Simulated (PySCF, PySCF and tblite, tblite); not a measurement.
# C6H12O2: conformers and averaged spectra, part 2 of 4

PySCF and tblite. Atoms count from 0. Earlier steps stand in the parts before.

## (4) Shieldings, conformer 1: WP04/pcSseg-1 in tetrahydrofuran

What the job is given:

```
{"job": {"xc": "WP04", "basis": "pcSseg-1", "solvent": "tetrahydrofuran", "kind": "nmr", "pop": true}, "charge": 0, "multiplicity": 1}
C      1.737301     1.128421    -0.450610
C      0.887085     0.233355     0.446980
C      1.690215    -0.980236     0.908652
C     -0.370320    -0.229974    -0.292460
C     -1.366198     0.900667    -0.654904
O     -2.608366     0.473479    -0.128705
C     -2.463349    -0.889442     0.153498
O     -1.141767    -1.084729     0.539532
H      1.187600     2.010496    -0.768969
H      2.625649     1.451838     0.085938
H      2.053230     0.582410    -1.337090
H      0.565164     0.797203     1.328386
H      2.050409    -1.543552     0.050502
H      2.546089    -0.663644     1.499611
H      1.063996    -1.630771     1.511850
H     -0.081682    -0.778355    -1.203992
H     -1.112307     1.850104    -0.178097
H     -1.437352     1.042879    -1.739417
H     -3.130129    -1.165237     0.973373
H     -2.700417    -1.494233    -0.747112
```

Standard output:

```text
coarse grid: 16128 points
cycle   1  E = -394.9415869569  dE =  9.149e-01  |g| = 1.176e+00  |ddm| = 3.876e+00
cycle   2  E = -394.6307408351  dE =  3.108e-01  |g| = 1.733e+00  |ddm| = 2.051e+00
cycle   3  E = -395.1879241526  dE = -5.572e-01  |g| = 1.741e-01  |ddm| = 1.411e+00
cycle   4  E = -395.1931399783  dE = -5.216e-03  |g| = 6.399e-02  |ddm| = 1.463e-01
cycle   5  E = -395.1941145947  dE = -9.746e-04  |g| = 1.180e-02  |ddm| = 5.554e-02
cycle   6  E = -395.1941369626  dE = -2.237e-05  |g| = 5.923e-03  |ddm| = 1.136e-02
cycle   7  E = -395.1941433226  dE = -6.360e-06  |g| = 8.895e-04  |ddm| = 3.988e-03
final grid: 154128 points
cycle   8  E = -395.2987565288  dE = -8.668e-05  |g| = 1.465e-02  |ddm| = 4.014e-02
cycle   9  E = -395.2987054307  dE =  5.110e-05  |g| = 2.213e-02  |ddm| = 2.246e-02
cycle  10  E = -395.2987996557  dE = -9.422e-05  |g| = 1.956e-03  |ddm| = 1.372e-02
cycle  11  E = -395.2988004246  dE = -7.690e-07  |g| = 2.299e-04  |ddm| = 1.557e-03
cycle  12  E = -395.2988004356  dE = -1.097e-08  |g| = 7.657e-05  |ddm| = 2.552e-04
cycle  13  E = -395.2988004368  dE = -1.224e-09  |g| = 3.043e-05  |ddm| = 8.277e-05
cycle  14  E = -395.2988004370  dE = -2.066e-10  |g| = 3.630e-06  |ddm| = 2.329e-05
converged SCF energy = -395.2988004370

GIAO shielding tensors (ppm)
atom      isotropic    diamagn.    paramagn.     s11        s22        s33       span
  0 C      154.508     249.715     -95.206    141.288    146.921    175.316     34.028
  1 C      134.157     248.269    -114.112    126.242    129.969    146.259     20.017
  2 C      152.814     248.840     -96.026    141.156    143.719    173.567     32.410
  3 C       86.559     252.052    -165.492     53.059     76.790    129.829     76.770
  4 C      100.106     251.150    -151.044     67.851     87.864    144.603     76.752
  5 O      250.079     400.176    -150.098    145.161    273.744    331.331    186.170
  6 C       73.214     243.116    -169.903     32.808     81.399    105.434     72.626
  7 O      223.442     403.880    -180.437    141.170    259.735    269.421    128.251
  8 H       31.137      32.132      -0.995     26.119     30.458     36.833     10.714
  9 H       30.929      29.796       1.133     26.860     28.569     37.359     10.500
 10 H       31.307      31.982      -0.674     28.199     29.199     36.523      8.324
 11 H       30.441      34.569      -4.128     27.991     29.327     34.006      6.016
 12 H       31.243      31.703      -0.460     28.294     29.009     36.427      8.132
 13 H       30.971      29.799       1.172     27.023     28.491     37.400     10.377
 14 H       30.363      31.979      -1.615     25.095     30.399     35.596     10.501
 15 H       28.286      35.310      -7.024     26.202     27.321     31.335      5.133
 16 H       28.189      32.749      -4.559     23.513     28.741     32.314      8.800
 17 H       27.934      31.230      -3.297     23.571     27.794     32.435      8.864
 18 H       26.672      27.832      -1.160     22.438     25.320     32.257      9.819
 19 H       26.998      28.826      -1.828     21.960     25.916     33.118     11.158
```

Run time: 40 s. Hardware: 1 thread of Arm Neoverse V1, shared host; peak memory 1 GiB.

This run: HOMO -8.69 eV, LUMO 0.18 eV; dipole 2.03 D.

The fields below are evaluated on a grid from the run's orbitals.

Frontier orbitals at WP04/pcSseg-1, with the share of their density that lies nearest to each atom:

| orbital | energy (eV) | lies on |
| --- | --- | --- |
| HOMO | -8.69 | O5 45 %; O7 18 %; H19 14 % |
| LUMO | 0.18 | H15, H17 about 12 % each; 4 H atoms about 7 % each |

ELF in a plane through or near 10 of the atoms.

Ten even steps from ' ' (0.00) to '@' (1.00):
```
                                                        
                                                        
                                                        
                    --####::                            
            ........%%@@@@%%    ..                      
          --%%%%**==@@@@@@**  ::++--    ..====..        
          %%@@@@@@##==@@@@..  ##%%##::::%%@@@@##..      
          %%@@@@@@**::++--  ..####**++++@@@@@@##..      
            --++++++%%%%++--::**######--==####::        
                  ::**--::%%**====::======--..          
        ..##%%%%++++%%====##**##++..++**##**::          
        ++@@@@@@@@++##%%==::==%%**++%%--%%%%**::        
        ++@@@@@@@@==****..  ::**::::++**%%%%**::        
        ..##%%##++%%@@@@**  --####++::..====--          
                ::@@@@@@%%  ..==--::..                  
                ..%%@@@@++                              
                    ::..                                
                                                        
                                                        
                                                        
```
The map spans 11.5 Å across and 9.7 Å up, centred on the molecule. Atoms in the plane (x, y in Å): C1 (-0.9, 0.1), C2 (-1.6, 1.4), C4 (1.3, -1.2), O5 (2.5, -0.7), C6 (2.5, 0.7), O7 (1.2, 1.1), H8 (-1.4, -2.0), H9 (-2.8, -1.0), H13 (-2.6, 1.5), H14 (-1.0, 2.3).

On the surface of density 0.002 e/bohr³ the electrostatic potential runs from -1.64 V near O5 to 0.96 V near H17.

## (5) Single-point energy, conformer 1: B3LYP/def2-SVP in tetrahydrofuran

Changed since step 4:

```diff
@@ -1,2 +1,2 @@
-{"job": {"xc": "WP04", "basis": "pcSseg-1", "solvent": "tetrahydrofuran", "kind": "nmr", "pop": true}, "charge": 0, "multiplicity": 1}
+{"job": {"xc": "B3LYP", "basis": "def2-SVP", "solvent": "tetrahydrofuran", "kind": "sp"}, "charge": 0, "multiplicity": 1}
 C      1.737301     1.128421    -0.450610
```

Standard output:

```text
coarse grid: 16128 points
cycle   1  E = -385.7968371062  dE =  9.707e-01  |g| = 8.110e-01  |ddm| = 4.474e+00
cycle   2  E = -385.6767616577  dE =  1.201e-01  |g| = 1.144e+00  |ddm| = 1.772e+00
cycle   3  E = -385.9246936894  dE = -2.479e-01  |g| = 8.801e-02  |ddm| = 1.078e+00
cycle   4  E = -385.9260427449  dE = -1.349e-03  |g| = 3.730e-02  |ddm| = 1.061e-01
cycle   5  E = -385.9263827257  dE = -3.400e-04  |g| = 6.942e-03  |ddm| = 4.358e-02
cycle   6  E = -385.9263920321  dE = -9.306e-06  |g| = 2.838e-03  |ddm| = 8.601e-03
final grid: 154128 points
cycle   7  E = -386.0115595422  dE = -5.535e-05  |g| = 8.188e-03  |ddm| = 3.865e-02
cycle   8  E = -386.0115451603  dE =  1.438e-05  |g| = 1.181e-02  |ddm| = 1.812e-02
cycle   9  E = -386.0115744200  dE = -2.926e-05  |g| = 9.844e-04  |ddm| = 1.097e-02
cycle  10  E = -386.0115746219  dE = -2.019e-07  |g| = 1.841e-04  |ddm| = 1.176e-03
cycle  11  E = -386.0115746284  dE = -6.474e-09  |g| = 7.347e-05  |ddm| = 2.446e-04
cycle  12  E = -386.0115746294  dE = -1.056e-09  |g| = 2.072e-05  |ddm| = 8.132e-05
cycle  13  E = -386.0115746295  dE = -7.458e-11  |g| = 5.344e-06  |ddm| = 1.983e-05
converged SCF energy = -386.0115746295
```

Run time: 13 s. Hardware: 1 thread of Arm Neoverse V1, shared host; peak memory 0.71 GiB.

In short: HOMO -7.11 eV, LUMO 1.68 eV; dipole 1.75 D.

## (6) Shieldings, conformer 2: WP04/pcSseg-1 in tetrahydrofuran

What the job is given:

```
{"job": {"xc": "WP04", "basis": "pcSseg-1", "solvent": "tetrahydrofuran", "kind": "nmr", "pop": false}, "charge": 0, "multiplicity": 1}
C     -1.173961     1.293609     0.183345
C     -0.912676     0.201899    -0.850597
C     -1.948110    -0.915141    -0.758679
C      0.512146    -0.364753    -0.736959
C      0.917779    -0.892241     0.659113
O      1.811072     0.082367     1.151570
C      2.428931     0.600355     0.015778
O      1.457148     0.670711    -0.987950
H     -2.126656     1.776855    -0.019383
H     -1.204510     0.885684     1.190602
H     -0.387837     2.042309     0.136001
H     -0.969973     0.655988    -1.845696
H     -1.764672    -1.675627    -1.514381
H     -1.921957    -1.390326     0.219315
H     -2.944682    -0.509965    -0.914491
H      0.639443    -1.155579    -1.491458
H      0.088711    -0.976183     1.358697
H      1.422727    -1.864236     0.570267
H      2.809206     1.602091     0.230898
H      3.262723    -0.057137    -0.308630
```

Standard output:

```text
coarse grid: 16128 points
cycle   1  E = -394.9389108230  dE =  9.129e-01  |g| = 1.177e+00  |ddm| = 3.882e+00
cycle   2  E = -394.6251155350  dE =  3.138e-01  |g| = 1.736e+00  |ddm| = 2.079e+00
cycle   3  E = -395.1864304849  dE = -5.613e-01  |g| = 1.702e-01  |ddm| = 1.440e+00
cycle   4  E = -395.1912607864  dE = -4.830e-03  |g| = 6.612e-02  |ddm| = 1.460e-01
cycle   5  E = -395.1923029466  dE = -1.042e-03  |g| = 1.164e-02  |ddm| = 6.043e-02
cycle   6  E = -395.1923278228  dE = -2.488e-05  |g| = 4.481e-03  |ddm| = 1.202e-02
cycle   7  E = -395.1923316499  dE = -3.827e-06  |g| = 8.694e-04  |ddm| = 3.383e-03
final grid: 154128 points
cycle   8  E = -395.2977650765  dE = -1.023e-04  |g| = 1.436e-02  |ddm| = 4.913e-02
cycle   9  E = -395.2977152825  dE =  4.979e-05  |g| = 2.168e-02  |ddm| = 2.337e-02
cycle  10  E = -395.2978074696  dE = -9.219e-05  |g| = 1.900e-03  |ddm| = 1.410e-02
cycle  11  E = -395.2978081731  dE = -7.035e-07  |g| = 3.058e-04  |ddm| = 1.558e-03
cycle  12  E = -395.2978081923  dE = -1.916e-08  |g| = 7.911e-05  |ddm| = 3.282e-04
cycle  13  E = -395.2978081934  dE = -1.160e-09  |g| = 3.449e-05  |ddm| = 8.385e-05
cycle  14  E = -395.2978081937  dE = -2.465e-10  |g| = 6.259e-06  |ddm| = 2.513e-05
converged SCF energy = -395.2978081937

GIAO shielding tensors (ppm)
atom      isotropic    diamagn.    paramagn.     s11        s22        s33       span
  0 C      158.874     250.643     -91.768    149.554    151.717    175.352     25.798
  1 C      136.653     249.325    -112.672    127.621    136.077    146.262     18.641
  2 C      154.918     249.076     -94.158    142.824    146.468    175.463     32.639
  3 C       88.179     252.058    -163.879     56.684     75.688    132.166     75.482
  4 C      104.825     251.393    -146.567     68.939     91.359    154.177     85.238
  5 O      241.879     402.044    -160.165    153.603    258.397    313.638    160.035
  6 C       72.972     242.104    -169.133     33.388     81.351    104.177     70.789
  7 O      229.944     404.050    -174.106    127.512    269.243    293.078    165.566
  8 H       31.197      30.414       0.783     26.996     28.660     37.936     10.941
  9 H       31.365      33.675      -2.309     27.735     30.523     35.838      8.103
 10 H       30.761      33.225      -2.464     25.694     30.916     35.674      9.979
 11 H       30.114      32.764      -2.650     26.892     28.531     34.918      8.026
 12 H       31.038      30.603       0.435     26.809     28.701     37.603     10.794
 13 H       31.428      32.439      -1.011     27.433     30.732     36.120      8.687
 14 H       30.917      29.203       1.714     26.813     28.464     37.474     10.661
 15 H       27.815      33.647      -5.832     24.238     27.475     31.733      7.495
 16 H       27.998      33.662      -5.665     24.218     28.470     31.305      7.087
 17 H       28.160      30.869      -2.708     23.351     27.067     34.063     10.712
 18 H       26.624      28.375      -1.750     22.709     24.968     32.196      9.488
 19 H       26.954      27.648      -0.695     21.748     25.494     33.619     11.871
```

It took 30 s on 1 thread of Arm Neoverse V1, shared host; peak memory 1.1 GiB.

This run: HOMO -8.61 eV, LUMO 0.03 eV; dipole 1.92 D.

## (7) Single-point energy, conformer 2: B3LYP/def2-SVP in tetrahydrofuran

Changed since step 6:

```diff
@@ -1,2 +1,2 @@
-{"job": {"xc": "WP04", "basis": "pcSseg-1", "solvent": "tetrahydrofuran", "kind": "nmr", "pop": false}, "charge": 0, "multiplicity": 1}
+{"job": {"xc": "B3LYP", "basis": "def2-SVP", "solvent": "tetrahydrofuran", "kind": "sp"}, "charge": 0, "multiplicity": 1}
 C     -1.173961     1.293609     0.183345
```

Standard output:

```text
coarse grid: 16128 points
cycle   1  E = -385.7952156835  dE =  9.690e-01  |g| = 8.113e-01  |ddm| = 4.501e+00
cycle   2  E = -385.6753339928  dE =  1.199e-01  |g| = 1.143e+00  |ddm| = 1.823e+00
cycle   3  E = -385.9235537708  dE = -2.482e-01  |g| = 8.764e-02  |ddm| = 1.120e+00
cycle   4  E = -385.9248618647  dE = -1.308e-03  |g| = 3.780e-02  |ddm| = 1.076e-01
cycle   5  E = -385.9252118079  dE = -3.499e-04  |g| = 6.925e-03  |ddm| = 4.765e-02
cycle   6  E = -385.9252218977  dE = -1.009e-05  |g| = 2.169e-03  |ddm| = 9.696e-03
cycle   7  E = -385.9252228484  dE = -9.507e-07  |g| = 4.072e-04  |ddm| = 2.151e-03
final grid: 154128 points
cycle   8  E = -386.0110223436  dE = -6.295e-05  |g| = 7.564e-03  |ddm| = 5.077e-02
cycle   9  E = -386.0110130828  dE =  9.261e-06  |g| = 1.009e-02  |ddm| = 1.735e-02
cycle  10  E = -386.0110361163  dE = -2.303e-05  |g| = 9.481e-04  |ddm| = 9.821e-03
cycle  11  E = -386.0110362897  dE = -1.734e-07  |g| = 2.051e-04  |ddm| = 1.132e-03
cycle  12  E = -386.0110362979  dE = -8.131e-09  |g| = 4.303e-05  |ddm| = 2.531e-04
cycle  13  E = -386.0110362982  dE = -3.723e-10  |g| = 1.755e-05  |ddm| = 6.733e-05
converged SCF energy = -386.0110362982
```

It took 12 s on 1 thread of Arm Neoverse V1, shared host; peak memory 0.7 GiB.

Key values: HOMO -7.05 eV, LUMO 1.54 eV; dipole 1.67 D.

## (8) Shieldings, conformer 3: WP04/pcSseg-1 in tetrahydrofuran

What the job is given:

```
{"job": {"xc": "WP04", "basis": "pcSseg-1", "solvent": "tetrahydrofuran", "kind": "nmr", "pop": false}, "charge": 0, "multiplicity": 1}
C     -1.868440    -0.962341    -0.926417
C     -1.059245    -0.280616     0.174283
C     -1.209233     1.235573     0.084367
C      0.416629    -0.701851     0.061681
C      1.312806    -0.174977     1.203741
O      2.000317     0.909411     0.621213
C      2.163717     0.543002    -0.712404
O      1.009788    -0.146484    -1.106937
H     -2.908285    -0.647927    -0.881746
H     -1.460324    -0.694481    -1.897407
H     -1.828848    -2.044292    -0.820351
H     -1.418565    -0.627092     1.150401
H     -0.617708     1.736370     0.846446
H     -0.874016     1.578123    -0.891258
H     -2.251579     1.516823     0.213732
H      0.471821    -1.797942     0.002104
H      0.755917     0.191124     2.064646
H      2.023316    -0.949187     1.526035
H      2.286364     1.441599    -1.323462
H      3.050420    -0.114156    -0.830982
```

Standard output:

```text
coarse grid: 16128 points
cycle   1  E = -394.9361470933  dE =  9.192e-01  |g| = 1.181e+00  |ddm| = 3.881e+00
cycle   2  E = -394.6078654765  dE =  3.283e-01  |g| = 1.758e+00  |ddm| = 2.094e+00
cycle   3  E = -395.1861049897  dE = -5.782e-01  |g| = 1.675e-01  |ddm| = 1.461e+00
cycle   4  E = -395.1907886528  dE = -4.684e-03  |g| = 6.497e-02  |ddm| = 1.419e-01
cycle   5  E = -395.1917811440  dE = -9.925e-04  |g| = 1.260e-02  |ddm| = 5.812e-02
cycle   6  E = -395.1918097934  dE = -2.865e-05  |g| = 4.641e-03  |ddm| = 1.167e-02
cycle   7  E = -395.1918137643  dE = -3.971e-06  |g| = 8.924e-04  |ddm| = 3.273e-03
final grid: 154128 points
cycle   8  E = -395.2971268874  dE = -9.725e-05  |g| = 1.436e-02  |ddm| = 4.521e-02
cycle   9  E = -395.2970784978  dE =  4.839e-05  |g| = 2.160e-02  |ddm| = 2.240e-02
cycle  10  E = -395.2971686022  dE = -9.010e-05  |g| = 1.852e-03  |ddm| = 1.353e-02
cycle  11  E = -395.2971692821  dE = -6.799e-07  |g| = 2.715e-04  |ddm| = 1.489e-03
cycle  12  E = -395.2971692973  dE = -1.519e-08  |g| = 7.498e-05  |ddm| = 2.737e-04
cycle  13  E = -395.2971692983  dE = -1.034e-09  |g| = 3.427e-05  |ddm| = 7.933e-05
cycle  14  E = -395.2971692985  dE = -2.459e-10  |g| = 6.439e-06  |ddm| = 2.566e-05
converged SCF energy = -395.2971692985

GIAO shielding tensors (ppm)
atom      isotropic    diamagn.    paramagn.     s11        s22        s33       span
  0 C      152.430     248.415     -95.985    134.364    148.268    174.657     40.293
  1 C      134.774     249.726    -114.952    127.171    131.207    145.944     18.772
  2 C      158.116     250.406     -92.290    146.390    153.688    174.270     27.880
  3 C       88.687     251.182    -162.495     60.917     80.967    124.178     63.262
  4 C       99.954     250.993    -151.039     63.964     91.244    144.653     80.689
  5 O      241.777     401.785    -160.008    155.753    257.142    312.438    156.686
  6 C       72.106     242.014    -169.907     31.890     80.231    104.197     72.307
  7 O      245.787     404.735    -158.948    151.808    276.510    309.044    157.236
  8 H       31.052      29.528       1.524     26.686     29.029     37.440     10.754
  9 H       30.825      32.014      -1.189     26.829     30.506     35.141      8.311
 10 H       30.916      30.596       0.321     26.891     28.419     37.440     10.549
 11 H       30.519      33.862      -3.343     26.897     29.158     35.500      8.603
 12 H       31.023      33.413      -2.389     25.840     31.010     36.220     10.380
 13 H       31.020      33.552      -2.532     27.460     30.609     34.991      7.531
 14 H       31.246      30.741       0.504     26.865     29.017     37.854     10.989
 15 H       27.910      33.957      -6.047     24.690     26.945     32.096      7.405
 16 H       28.084      32.286      -4.201     24.791     27.542     31.921      7.130
 17 H       27.954      30.059      -2.105     23.158     26.770     33.935     10.776
 18 H       26.623      28.923      -2.300     22.735     25.104     32.030      9.294
 19 H       26.880      27.835      -0.956     21.587     25.494     33.559     11.972
```

Run time: 29 s. Hardware: 1 thread of Arm Neoverse V1, shared host; peak memory 0.98 GiB.

Key values: HOMO -8.57 eV, LUMO 0.08 eV; dipole 1.83 D.

## (9) Single-point energy, conformer 3: B3LYP/def2-SVP in tetrahydrofuran

Changed since step 8:

```diff
@@ -1,2 +1,2 @@
-{"job": {"xc": "WP04", "basis": "pcSseg-1", "solvent": "tetrahydrofuran", "kind": "nmr", "pop": false}, "charge": 0, "multiplicity": 1}
+{"job": {"xc": "B3LYP", "basis": "def2-SVP", "solvent": "tetrahydrofuran", "kind": "sp"}, "charge": 0, "multiplicity": 1}
 C     -1.868440    -0.962341    -0.926417
```

Standard output:

```text
coarse grid: 16128 points
cycle   1  E = -385.7947671811  dE =  9.733e-01  |g| = 8.115e-01  |ddm| = 4.486e+00
cycle   2  E = -385.6703436536  dE =  1.244e-01  |g| = 1.152e+00  |ddm| = 1.746e+00
cycle   3  E = -385.9236991834  dE = -2.534e-01  |g| = 8.573e-02  |ddm| = 1.071e+00
cycle   4  E = -385.9249554922  dE = -1.256e-03  |g| = 3.619e-02  |ddm| = 1.012e-01
cycle   5  E = -385.9252713970  dE = -3.159e-04  |g| = 7.403e-03  |ddm| = 4.316e-02
cycle   6  E = -385.9252828696  dE = -1.147e-05  |g| = 2.162e-03  |ddm| = 9.080e-03
cycle   7  E = -385.9252837932  dE = -9.236e-07  |g| = 4.194e-04  |ddm| = 1.986e-03
final grid: 154128 points
cycle   8  E = -386.0108963230  dE = -6.188e-05  |g| = 7.455e-03  |ddm| = 4.879e-02
cycle   9  E = -386.0108875450  dE =  8.778e-06  |g| = 9.927e-03  |ddm| = 1.602e-02
cycle  10  E = -386.0109095670  dE = -2.202e-05  |g| = 8.981e-04  |ddm| = 9.154e-03
cycle  11  E = -386.0109097239  dE = -1.569e-07  |g| = 1.938e-04  |ddm| = 9.829e-04
cycle  12  E = -386.0109097312  dE = -7.296e-09  |g| = 4.183e-05  |ddm| = 2.158e-04
cycle  13  E = -386.0109097315  dE = -3.391e-10  |g| = 1.857e-05  |ddm| = 5.992e-05
converged SCF energy = -386.0109097315
```

It took 12 s on 1 thread of Arm Neoverse V1, shared host; peak memory 0.7 GiB.

This run: HOMO -7.02 eV, LUMO 1.61 eV; dipole 1.61 D.

(Part 2 of 4 ends here.)
